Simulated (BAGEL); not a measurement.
**C2HClF4 (1,1,1,2-tetrafluorochloroethane) at HF/6-31G(d) (density fitting with cc-pvqz-jkfit, spherical functions)**

What is the vertical singlet–triplet gap of C2HClF4 (1,1,1,2-tetrafluorochloroethane) at HF/6-31G* (density fitting with cc-pvqz-jkfit, spherical functions)? 

The results are computed with BAGEL 1.2.2.

4 further runs of the same task are left out: 1 that didn't finish, 3 set aside as unsound or not needed. Runs told in other sessions of the task aren't counted.

## (1) The structure to begin with

C2HClF4 has 8 atoms, charge 0, and is taken as a singlet. As SMILES, `FC(Cl)C(F)(F)F`. Geometry: relaxed at PBE0-D4/def2-TZVP.

Bond lengths: F1–C2 1.349 Å, C2–Cl3 1.755 Å, C2–C4 1.533 Å, C4–F5 1.330 Å, C4–F6 1.325 Å, C4–F7 1.333 Å, C2–H8 1.091 Å. Some angles: F1–C2–Cl3 110.5°, F1–C2–C4 108.4°, Cl3–C2–C4 110.8°, C2–C4–F5 110.2°, C2–C4–F6 112.1°, C2–C4–F7 108.9°, F5–C4–F6 109.0°, F5–C4–F7 108.2°, F6–C4–F7 108.4°, F1–C2–H8 109.6°.

## (2) A single-point energy at HF/6-31G(d) (density fitting with cc-pvqz-jkfit, spherical functions)

Input file input.json:

```json
{ "bagel" : [

{
  "title" : "molecule",
  "basis" : "6-31gs.json",
  "df_basis" : "cc-pvqz-jkfit",
  "angstrom" : true,
  "geometry" : [
    { "atom" : "F", "xyz" : [      -1.009760,      -0.997300,       1.034070 ] },
    { "atom" : "C", "xyz" : [      -0.026700,      -0.752310,       0.143750 ] },
    { "atom" : "Cl", "xyz" : [       1.532940,      -1.198140,       0.813200 ] },
    { "atom" : "C", "xyz" : [      -0.058240,       0.737850,      -0.214790 ] },
    { "atom" : "F", "xyz" : [       0.860470,       1.007860,      -1.137810 ] },
    { "atom" : "F", "xyz" : [       0.152480,       1.509050,       0.841250 ] },
    { "atom" : "F", "xyz" : [      -1.256040,       1.034230,      -0.720280 ] },
    { "atom" : "H", "xyz" : [      -0.195140,      -1.341240,      -0.759390 ] }
  ]
},

{
  "title" : "hf"
},

{
  "title" : "print",
  "file" : "orbitals.molden",
  "orbitals" : true
}

]}
```

The basis set 6-31G* is read from a file made from the Basis Set Exchange's data (not shown).

Run with:

```bash
$ BAGEL_NUM_THREADS=1 BAGEL input.json > input.out
```

The program printed:

```text
* using 1 threads per process

  ===============================================================
  ===============================================================

  *** Geometry ***

  { "atom" : "F", "xyz" : [     -1.908170,     -1.884624,      1.954109 ] },
  { "atom" : "C", "xyz" : [     -0.050456,     -1.421660,      0.271648 ] },
  { "atom" : "Cl", "xyz" : [      2.896837,     -2.264156,      1.536725 ] },
  { "atom" : "C", "xyz" : [     -0.110058,      1.394334,     -0.405894 ] },
  { "atom" : "F", "xyz" : [      1.626053,      1.904579,     -2.150149 ] },
  { "atom" : "F", "xyz" : [      0.288145,      2.851691,      1.589732 ] },
  { "atom" : "F", "xyz" : [     -2.373572,      1.954411,     -1.361132 ] },
  { "atom" : "H", "xyz" : [     -0.368761,     -2.534576,     -1.435039 ] },

  Number of auxiliary basis functions:      835

  Since a DF basis is specified, we compute 2- and 3-index integrals:
    o Being stored without compression. Storage requirement is 0.072 GB

  Number of basis functions:      104
  Number of electrons      :       66

    * METHOD: MOLECULE                             0.90

  *** RHF ***

  === Nuclear Repulsion ===
   422.2686495358

      * DIIS with orbital gradients will be used.

  === RHF iteration (6-31gs.json) ===
      0       -933.20160327          0.02190027           0.26
      1       -933.40397519          0.01537346           0.26
      2       -933.54237130          0.00122229           0.26
      3       -933.54447161          0.00029118           0.26
      4       -933.54457042          0.00010092           0.26
      5       -933.54458655          0.00002969           0.26
      6       -933.54458784          0.00001009           0.25
      7       -933.54458798          0.00000188           0.25
      8       -933.54458799          0.00000064           0.25
      9       -933.54458799          0.00000024           0.25
     10       -933.54458799          0.00000007           0.25
     11       -933.54458799          0.00000003           0.25
     12       -933.54458799          0.00000001           0.25
    * SCF iteration converged.

    * Permanent dipole moment:
           (    0.002444,     0.405356,     0.473387) a.u.

    * METHOD: HF                                   3.71

    * METHOD: PRINT                                0.03

  ===============================================================
```

Wall time 4.8 s (1 thread of Arm Neoverse V1, shared host); peak memory 0.24 GiB.

## (3) The triplet, same level

Input file input.json:

```json
{ "bagel": [

{
  "title": "molecule",
  "basis": "6-31gs.json",
  "df_basis": "cc-pvqz-jkfit",
  "angstrom": true,
  "geometry": [
    { "atom": "F", "xyz": [      -1.009760,      -0.997300,       1.034070 ] },
    { "atom": "C", "xyz": [      -0.026700,      -0.752310,       0.143750 ] },
    { "atom": "Cl", "xyz": [       1.532940,      -1.198140,       0.813200 ] },
    { "atom": "C", "xyz": [      -0.058240,       0.737850,      -0.214790 ] },
    { "atom": "F", "xyz": [       0.860470,       1.007860,      -1.137810 ] },
    { "atom": "F", "xyz": [       0.152480,       1.509050,       0.841250 ] },
    { "atom": "F", "xyz": [      -1.256040,       1.034230,      -0.720280 ] },
    { "atom": "H", "xyz": [      -0.195140,      -1.341240,      -0.759390 ] }
  ]
},

{
  "title": "uhf",
  "nopen": 2
},

{
  "title": "print",
  "file": "orbitals.molden",
  "orbitals": true
}

]}
```

The basis set 6-31G* is read from a file made from the Basis Set Exchange's data (not shown).

Run with:

```bash
$ BAGEL_NUM_THREADS=1 BAGEL input.json > input.out
```

The program printed:

```text
* using 1 threads per process

  ===============================================================
  ===============================================================

  *** Geometry ***

  { "atom" : "F", "xyz" : [     -1.908170,     -1.884624,      1.954109 ] },
  { "atom" : "C", "xyz" : [     -0.050456,     -1.421660,      0.271648 ] },
  { "atom" : "Cl", "xyz" : [      2.896837,     -2.264156,      1.536725 ] },
  { "atom" : "C", "xyz" : [     -0.110058,      1.394334,     -0.405894 ] },
  { "atom" : "F", "xyz" : [      1.626053,      1.904579,     -2.150149 ] },
  { "atom" : "F", "xyz" : [      0.288145,      2.851691,      1.589732 ] },
  { "atom" : "F", "xyz" : [     -2.373572,      1.954411,     -1.361132 ] },
  { "atom" : "H", "xyz" : [     -0.368761,     -2.534576,     -1.435039 ] },

  Number of auxiliary basis functions:      835

  Since a DF basis is specified, we compute 2- and 3-index integrals:
    o Being stored without compression. Storage requirement is 0.072 GB

  Number of basis functions:      104
  Number of electrons      :       66

    * METHOD: MOLECULE                             0.91

  *** Open-shell HF ***

  === Nuclear Repulsion ===
   422.2686495358

      * DIIS with orbital gradients will be used.

  === UHF iteration (6-31gs.json) ===
      0       -932.87111953          0.04305695           0.52
      1       -933.09530401          0.03206036           0.51
      2       -933.20108384          0.02043190           0.51
      3       -933.27278762          0.00218698           0.53
      4       -933.28259849          0.00100501           0.53
      5       -933.28447972          0.00040977           0.53
      6       -933.28480667          0.00011024           0.53
      7       -933.28484278          0.00006450           0.53
      8       -933.28485782          0.00004990           0.53
      9       -933.28487004          0.00004356           0.52
     10       -933.28488313          0.00003988           0.52
     11       -933.28489538          0.00003729           0.51
     12       -933.28490791          0.00003561           0.52
     13       -933.28492274          0.00003376           0.51
     14       -933.28494589          0.00003126           0.52
     15       -933.28497506          0.00002723           0.52
     16       -933.28500314          0.00002214           0.52
     17       -933.28503075          0.00001594           0.52
     18       -933.28504204          0.00001054           0.53
     19       -933.28504608          0.00000751           0.51
     20       -933.28504736          0.00000592           0.52
     21       -933.28504800          0.00000412           0.52
     22       -933.28504815          0.00000301           0.53
     23       -933.28504833          0.00000232           0.53
     24       -933.28504844          0.00000182           0.53
     25       -933.28504861          0.00000118           0.51
     26       -933.28504865          0.00000098           0.52
     27       -933.28504869          0.00000077           0.52
     28       -933.28504872          0.00000053           0.55
     29       -933.28504874          0.00000033           0.55
     30       -933.28504874          0.00000021           0.54
     31       -933.28504874          0.00000012           0.55
     32       -933.28504874          0.00000008           0.55
     33       -933.28504874          0.00000006           0.52
     34       -933.28504874          0.00000005           0.53
     35       -933.28504874          0.00000004           0.52
     36       -933.28504874          0.00000004           0.52
     37       -933.28504874          0.00000003           0.53
     38       -933.28504874          0.00000003           0.53
     39       -933.28504874          0.00000003           0.53
     40       -933.28504874          0.00000003           0.53
     41       -933.28504874          0.00000002           0.53
     42       -933.28504874          0.00000002           0.54
     43       -933.28504874          0.00000001           0.53
     44       -933.28504874          0.00000001           0.53
     45       -933.28504874          0.00000001           0.53
    * SCF iteration converged.

    * S^2 (UHF) is 2.0131

    * Permanent dipole moment:
           (   -0.512914,     0.613567,     0.235830) a.u.

    * METHOD: UHF                                 24.62

    * METHOD: PRINT                                0.03

  ===============================================================
```

Run time: 26 s. Hardware: 1 thread of Arm Neoverse V1, shared host; peak memory 0.24 GiB.

## (4) Results

At HF/6-31G* (density fitting with cc-pvqz-jkfit, spherical functions):

| quantity | value |
| --- | --- |
| singlet: total energy | -933.54459 Eh |
| singlet: dipole moment | 1.58 D |
| singlet: HOMO energy | -13.02 eV |
| singlet: LUMO energy | 4.71 eV |
| singlet: HOMO–LUMO gap | 17.73 eV |
| triplet: total energy | -933.28505 Eh |
| triplet: dipole moment | 2.12 D |
| triplet: ⟨S²⟩ | 2.013 |
| vertical energy of the triplet above the singlet | 7.062 eV |

What this shows: At this shape the triplet lies 7.06 eV (681 kJ/mol) above the singlet.
